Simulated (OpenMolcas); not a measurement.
**F, step by step**

We compute a series of 9 runs (ROHF/cc-pVTZ, CASSCF(7,4)/cc-pVTZ, CASPT2(7,4)/cc-pVTZ, CASPT2[IPEA 0](7,4)/cc-pVTZ, SC-NEVPT2(7,4)/cc-pVTZ, PC-NEVPT2(7,4)/cc-pVTZ, MC-PDFT[tPBE](7,4)/cc-pVTZ, MC-PDFT[ftPBE](7,4)/cc-pVTZ, and more) of F. 

Program for the calculation: OpenMolcas 26.06.

### Step 1. A single-point energy at ROHF/cc-pVTZ (run 1)

File struct.xyz:

```xyz
1

F      0.000000     0.000000     0.000000
```

File step1.input:

```
>>> EXPORT MOLCAS_PRINT=2

&GATEWAY
  BasLib=$CurrDir
  Coord=struct.xyz
  Basis=cc-pVTZ
  Group=NoSym

&SEWARD

&SCF
  UHF
  Spin=2
  PrOrbitals=1 2

&RASSCF
  FileOrb=$Project.UnaOrb
  Spin=2
  Nactel=1 0 0
  Inactive=4
  Ras2=1
  OutOrbitals=Canonical
  OrbListing=NoCore
```

The basis set cc-pVTZ is read from a file made from the Basis Set Exchange's data (not shown).

The run is started by

```bash
export MOLCAS_MEM=1860
pymolcas step1.input > step1.log
```

Log:

```text
--- Start Module: gateway ---
[...]
--- Stop Module: gateway /rc=_RC_ALL_IS_WELL_ ---
[...]
      Basis functions           30
[...]
--- Start Module: scf ---
[...]
       Convergence after   9 Iterations
[...]
::    Total SCF energy                                -99.4055248597
[...]
      Total spin, S                                     0.5017057916
[...]
--- Stop Module: scf /rc=_RC_ALL_IS_WELL_ ---
--- Start Module: rasscf ---
[...]
      Number of active orbitals                  1
[...]
      Spin quantum number                      0.5
[...]
      Active orbitals                            1
[...]
      Number of CSFs                             1
[...]
      Number of root(s) required                 1
[...]
      Convergence after  6 iterations
[...]
      printout of CI-coefficients larger than  0.05 for root  1
      energy=     -99.400935
      conf/sym  1     Coeff  Weight
             1  u   1.00000 1.00000
      Natural orbitals and occupation numbers for root  1
      sym 1:   1.000000
      ************************************************************************************************************************
      *                                                    Final results                                                     *
[...]
::    RASSCF root number  1 Total energy:    -99.40093527
[...]
      Total electronic charge=    9.000000
      Total            charge=   -0.000000
[...]
      Dipole Moment (debye):
      Origin of the operator (angstrom)=    0.0000    0.0000    0.0000
                   X= -3.2431E-16               Y=  2.8782E-17               Z=  3.4847E-16           Total=  4.7690E-16
      Quadrupole Moment (debye*angstrom):
[...]
--- Stop Module: rasscf /rc=_RC_ALL_IS_WELL_ ---
[...]
```

Run time: 3.3 s. Hardware: 1 thread of Intel Xeon Platinum 8259CL at 2.50GHz (Skylake/Cascade Lake), shared host; peak memory 0.37 GiB.

### Step 2. The F atom: a single-point energy at CASSCF(7,4)/cc-pVTZ (run 2)

struct.xyz is that of step 1.

File step2.inp:

```
* F CASSCF

&GATEWAY
  BasLib
  $CurrDir
  Coord
  struct.xyz
  Basis
  cc-pVTZ
  Group
  NoSym

&SEWARD

&RASSCF
  FileOrb
  $CurrDir/step1.RasOrb
  Spin
  2
  Nactel
  7 0 0
  Inactive
  1
  Ras2
  4
  OrbListing
  NoCore
  OrbAppear
  Compact
```

The basis set cc-pVTZ is read from a file made from the Basis Set Exchange's data (not shown).

Run the same way, it converges to -99.40094 Eh (log not shown).

Runs 3 to 8 aren't shown in full; the table further down has their settings and results.

### Step 3. The F atom: the energy at MRCI(7,4)/cc-pVTZ (run 9)

struct.xyz is that of step 2.

File step9.inp:

```
* F MRCI

&gateway
 baslib=$CurrDir
 coord=struct.xyz
 basis=cc-pVTZ
 group=NoSym

&seward

&rasscf
 fileorb=$CurrDir/step2.RasOrb
 spin=2
 nactel=7 0 0
 inactive=1
 ras2=4
 orblisting=NoCore
 orbappear=Compact

&motra
 lumorb
 frozen=1

&guga
 electrons=7
 spin=2
 inactive=0
 active=4
 ciall=1

&mrci
 sdci
```

The basis set cc-pVTZ is read from a file made from the Basis Set Exchange's data (not shown).

The run is started by

```bash
export MOLCAS_MEM=1860
pymolcas step9.inp > step9.log
```

Log:

```text
--- Start Module: gateway ---
[...]
--- Stop Module: gateway /rc=_RC_ALL_IS_WELL_ ---
[...]
      Basis functions           30
[...]
      Number of active orbitals                  4
[...]
      Spin quantum number                      0.5
[...]
      Active orbitals                            4
[...]
      Number of CSFs                             4
[...]
      Number of root(s) required                 1
[...]
      Convergence after  4 iterations
[...]
      printout of CI-coefficients larger than  0.05 for root  1
      energy=     -99.400935
      conf/sym  1111     Coeff  Weight
             1  222u   1.00000 1.00000
      Natural orbitals and occupation numbers for root  1
      sym 1:   2.000000   2.000000   2.000000   1.000000
      ************************************************************************************************************************
      *                                                    Final results                                                     *
[...]
::    RASSCF root number  1 Total energy:    -99.40093527
[...]
      Dipole Moment (debye):
      Origin of the operator (angstrom)=    0.0000    0.0000    0.0000
                   X= -3.2430E-16               Y=  2.8782E-17               Z=  3.4847E-16           Total=  4.7690E-16
      Quadrupole Moment (debye*angstrom):
[...]
--- Start Module: guga ---
[...]
--- Stop Module: guga /rc=_RC_ALL_IS_WELL_ ---
[...]
       (But an ACPF correction will be computed)
       USE THE DEFAULT ACPF G-VALUE GFAC=  0.28571428571428570
[...]
                      CI ENERGY:   -99.61238739
[...]
                ACPF CORRECTION:    -0.00526091
[...]
      Total electronic charge=    9.000000
      Total            charge=    0.000000
[...]
     ACPF CORRECTION:     -0.00526091
[...]
  CI State   1     Total energy:    -99.61238739     QDav:     -0.00743931     QACPF:     -0.00526091
[...]
```

Run time: 2.6 s. Hardware: 1 thread of Intel Xeon Platinum 8259CL at 2.50GHz (Skylake/Cascade Lake), shared host; peak memory 0.37 GiB.

### Step 4. The series

| run | level | active rule | inactive | energy (Eh) | dipole moment (D) of the reference | wall time |
| --- | --- | --- | --- | --- | --- | --- |
| 1 | ROHF/cc-pVTZ | – | – | -99.400935 | 0.00 | 3.3 s |
| 2 | CASSCF(7,4)/cc-pVTZ | full valence | 1 | -99.400935 | 0.00 | 2.3 s |
| 3 | CASPT2(7,4)/cc-pVTZ | full valence | 1 | -99.608579 | 0.00 | 2.4 s |
| 4 | CASPT2[IPEA 0](7,4)/cc-pVTZ | full valence | 1 | -99.610948 | 0.00 | 2.4 s |
| 5 | SC-NEVPT2(7,4)/cc-pVTZ | full valence | 1 | -99.585731 | 0.00 | 2.4 s |
| 6 | PC-NEVPT2(7,4)/cc-pVTZ | full valence | 1 | -99.586100 | 0.00 | 2.4 s |
| 7 | MC-PDFT[tPBE](7,4)/cc-pVTZ | full valence | 1 | -99.646756 | 0.00 | 2.6 s |
| 8 | MC-PDFT[ftPBE](7,4)/cc-pVTZ | full valence | 1 | -99.677642 | 0.00 | 2.6 s |
| 9 | MRCI(7,4)/cc-pVTZ | full valence | 1 | -99.612387 | 0.00 | 2.6 s |

### Step 5. Summary of results

| quantity | value |
| --- | --- |
| F atom, run 9: total energy | -99.61239 Eh |
| F atom, run 9: dipole moment (CASSCF density) | 0.00 D |

Below the ROHF energy at the same shape and in the same basis (cc-pVTZ): CASSCF(7,4) +0.0 mEh; CASPT2(7,4) -207.6 mEh; CASPT2[IPEA 0](7,4) -210.0 mEh; SC-NEVPT2(7,4) -184.8 mEh; PC-NEVPT2(7,4) -185.2 mEh; MRCI(7,4) -211.5 mEh. Active-space methods hold only the correlation inside their space unless a perturbation or CI step follows. All runs together took 23 s, the longest 3.3 s.
